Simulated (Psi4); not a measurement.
**BSiN2H5 (SMILES N[SiH]1BN1): MP2/def2-TZVP (density fitting, density fitting for correlation, sweep point 8)**

What is the vertical singlet–triplet gap of BSiN2H5 at MP2/def2-TZVP (density fitting, density fitting for correlation, sweep point 8)? 

The results are computed with Psi4 1.11.

### Step 1. The structure to begin with

BSiN2H5: 9 atoms, total charge 0, spin state singlet. As SMILES, `N[SiH]1BN1`. The coordinates come from a PBE0-D4/def2-TZVP relaxation. This is one conformer, not always the lowest.

Bond lengths: N1–Si2 1.702 Å, Si2–B3 1.914 Å, Si2–N4 1.755 Å, B3–N4 1.389 Å, N1–H5 1.006 Å, N1–H6 1.005 Å, Si2–H7 1.482 Å, B3–H8 1.190 Å, N4–H9 1.011 Å. Some angles: N1–Si2–B3 127.2°, N1–Si2–N4 121.8°, B3–Si2–N4 44.2°, Si2–B3–N4 61.8°, Si2–N4–B3 74.0°, N1–Si2–H7 105.5°, B3–Si2–H7 127.1°, N4–Si2–H7 113.4°, Si2–N1–H5 122.6°, Si2–N1–H6 123.2°.

### Step 2. The energy at MP2/def2-TZVP (density fitting, density fitting for correlation, sweep point 8)

input.dat

```
memory 1600 mb

molecule {
  N     -0.637800     1.588100     0.218200
  Si     0.258900     0.175500     0.530500
  B     -0.233900    -1.625800     0.110200
  N      0.650500    -0.971600    -0.738400
  H     -0.221300     2.503300     0.212900
  H     -1.561800     1.577300    -0.177300
  H      1.441200     0.620900     1.305200
  H     -0.741300    -2.702400     0.114400
  H      1.134000    -1.211600    -1.592900
  symmetry c1
}

set globals {
  basis def2-TZVP
  puream true
  scf_type df
  num_frozen_docc 8
}

result, w = energy("mp2", return_wfn=True)
print_variables()
```

Launch:

```sh
$ psi4 input.dat output.dat -n 1
```

output.dat:

```text
[...]
  Running in c1 symmetry.
[...]
  Nuclear repulsion =  149.962674332369971
[...]
  Multiplicity = 1
[...]
  Nalpha       = 19
  Nbeta        = 19
[...]
    Number of basis functions: 160
[...]
   @DF-RHF iter   1:  -425.34577186973598   -6.26494e-01   3.93484e-03 ADIIS/DIIS
[...]
   @DF-RHF iter  12:  -425.52364707000567   -8.24230e-12   3.23664e-09 DIIS
[...]
    Orbital Energies [Eh]
    ---------------------
    Doubly Occupied:
       1A    -68.773601     2A    -15.541899     3A    -15.536463
       4A     -7.589876     5A     -6.119298     6A     -4.226985
       7A     -4.226034     8A     -4.225875     9A     -1.154763
      10A     -1.130362    11A     -0.760150    12A     -0.674652
      13A     -0.657539    14A     -0.597607    15A     -0.531278
      16A     -0.487222    17A     -0.428914    18A     -0.418294
      19A     -0.341829
[...]
  @DF-RHF Final Energy:  -425.52364707000567
   => Energetics <=
    Nuclear Repulsion Energy =            149.9626743323699714
    One-Electron Energy =                -884.1273596992742796
    Two-Electron Energy =                 308.6410382968986710
    Total Energy =                       -425.5236470700056657
[...]
 Multipole Moments:
 ------------------------------------------------------------------------------------
     Multipole            Electronic (a.u.)      Nuclear  (a.u.)        Total (a.u.)
 ------------------------------------------------------------------------------------
 L = 1.  Multiply by 2.5417464519 to convert [e a0] to [Debye]
 Dipole X            :          0.0099546            0.0213621            0.0313167
 Dipole Y            :         -1.9593834            2.4761916            0.5168082
 Dipole Z            :          0.1499366           -0.6704448           -0.5205081
 Magnitude           :                                                    0.7341663
[...]
```

It took 6.6 s on 1 thread of Intel Xeon Platinum 8488C (Sapphire Rapids), shared host; peak memory 0.29 GiB.

### Step 3. The triplet

job.dat

```
memory 1.6 GB

molecule system {
  0 3
  N     -0.637800     1.588100     0.218200
  Si     0.258900     0.175500     0.530500
  B     -0.233900    -1.625800     0.110200
  N      0.650500    -0.971600    -0.738400
  H     -0.221300     2.503300     0.212900
  H     -1.561800     1.577300    -0.177300
  H      1.441200     0.620900     1.305200
  H     -0.741300    -2.702400     0.114400
  H      1.134000    -1.211600    -1.592900
  symmetry c1
}

set {
  reference uhf
  puream true
  scf_type df
  num_frozen_docc 8
  maxiter 100
}

energy("mp2/def2-TZVP")
```

Launch:

```sh
$ psi4 -n 1 job.dat job.out
```

job.out:

```text
[...]
  Running in c1 symmetry.
[...]
  Nuclear repulsion =  149.962674332369971
[...]
  Multiplicity = 3
[...]
  Nalpha       = 20
  Nbeta        = 18
[...]
    Number of basis functions: 160
[...]
   @DF-UHF iter   1:  -425.17228706939608   -4.53009e-01   4.03562e-03 ADIIS/DIIS
[...]
   @DF-UHF iter  18:  -425.37936480101899   -3.63229e-11   9.82725e-09 DIIS
[...]
   @S^2 Observed:                2.014433352E+00
[...]
    Orbital Energies [Eh]
    ---------------------
    Alpha Occupied:
       1A    -68.836732     2A    -15.562798     3A    -15.527477
       4A     -7.593507     5A     -6.178743     6A     -4.291522
       7A     -4.284076     8A     -4.283726     9A     -1.176202
      10A     -1.151917    11A     -0.798406    12A     -0.697580
      13A     -0.680839    14A     -0.609559    15A     -0.564045
      16A     -0.505388    17A     -0.466192    18A     -0.460355
      19A     -0.415249    20A     -0.187248
    Alpha Virtual:
      21A      0.114393    22A      0.118139    23A      0.140474
      24A      0.158374    25A      0.173042    26A      0.182125
[...]
  @DF-UHF Final Energy:  -425.37936480101899
   => Energetics <=
    Nuclear Repulsion Energy =            149.9626743323699714
    One-Electron Energy =                -883.1452643463358072
    Two-Electron Energy =                 307.8032252129468702
    Total Energy =                       -425.3793648010189941
  UHF NO Occupations:
  HONO-2 :   18  A 1.9966781
  HONO-1 :   19  A 1.0000000
  HONO-0 :   20  A 1.0000000
  LUNO+0 :   21  A 0.0033219
  LUNO+1 :   22  A 0.0020712
[...]
 Multipole Moments:
 ------------------------------------------------------------------------------------
     Multipole            Electronic (a.u.)      Nuclear  (a.u.)        Total (a.u.)
 ------------------------------------------------------------------------------------
 L = 1.  Multiply by 2.5417464519 to convert [e a0] to [Debye]
 Dipole X            :          0.0641075            0.0213621            0.0854696
 Dipole Y            :         -1.2519949            2.4761916            1.2241967
 Dipole Z            :          0.4258885           -0.6704448           -0.2445563
 Magnitude           :                                                    1.2513075
[...]
```

Wall time 8.7 s (1 thread of Intel Xeon Platinum 8488C (Sapphire Rapids), shared host); peak memory 0.29 GiB.

### Step 4. Outcome

At MP2/def2-TZVP (density fitting, density fitting for correlation, sweep point 8), 8 core orbitals frozen:

```
                                                           quantity          value
                                              singlet: total energy  -426.14560 Eh
                       singlet: HOMO energy (Hartree–Fock orbitals)       -9.30 eV
                       singlet: LUMO energy (Hartree–Fock orbitals)        2.93 eV
                     singlet: HOMO–LUMO gap (Hartree–Fock orbitals)       12.23 eV
               singlet: correlation energy (8 core orbitals frozen)     -621.9 mEh
                                              triplet: total energy  -425.98340 Eh
triplet: HOMO energy (Hartree–Fock orbitals) (highest over α and β)       -5.10 eV
 triplet: LUMO energy (Hartree–Fock orbitals) (lowest over α and β)       -0.05 eV
               triplet: correlation energy (8 core orbitals frozen)     -604.0 mEh
                         triplet: ⟨S²⟩ of the reference determinant          2.014
                   vertical energy of the triplet above the singlet       4.414 eV
```

**Reading.** At this shape the triplet lies 4.41 eV (426 kJ/mol) above the singlet.
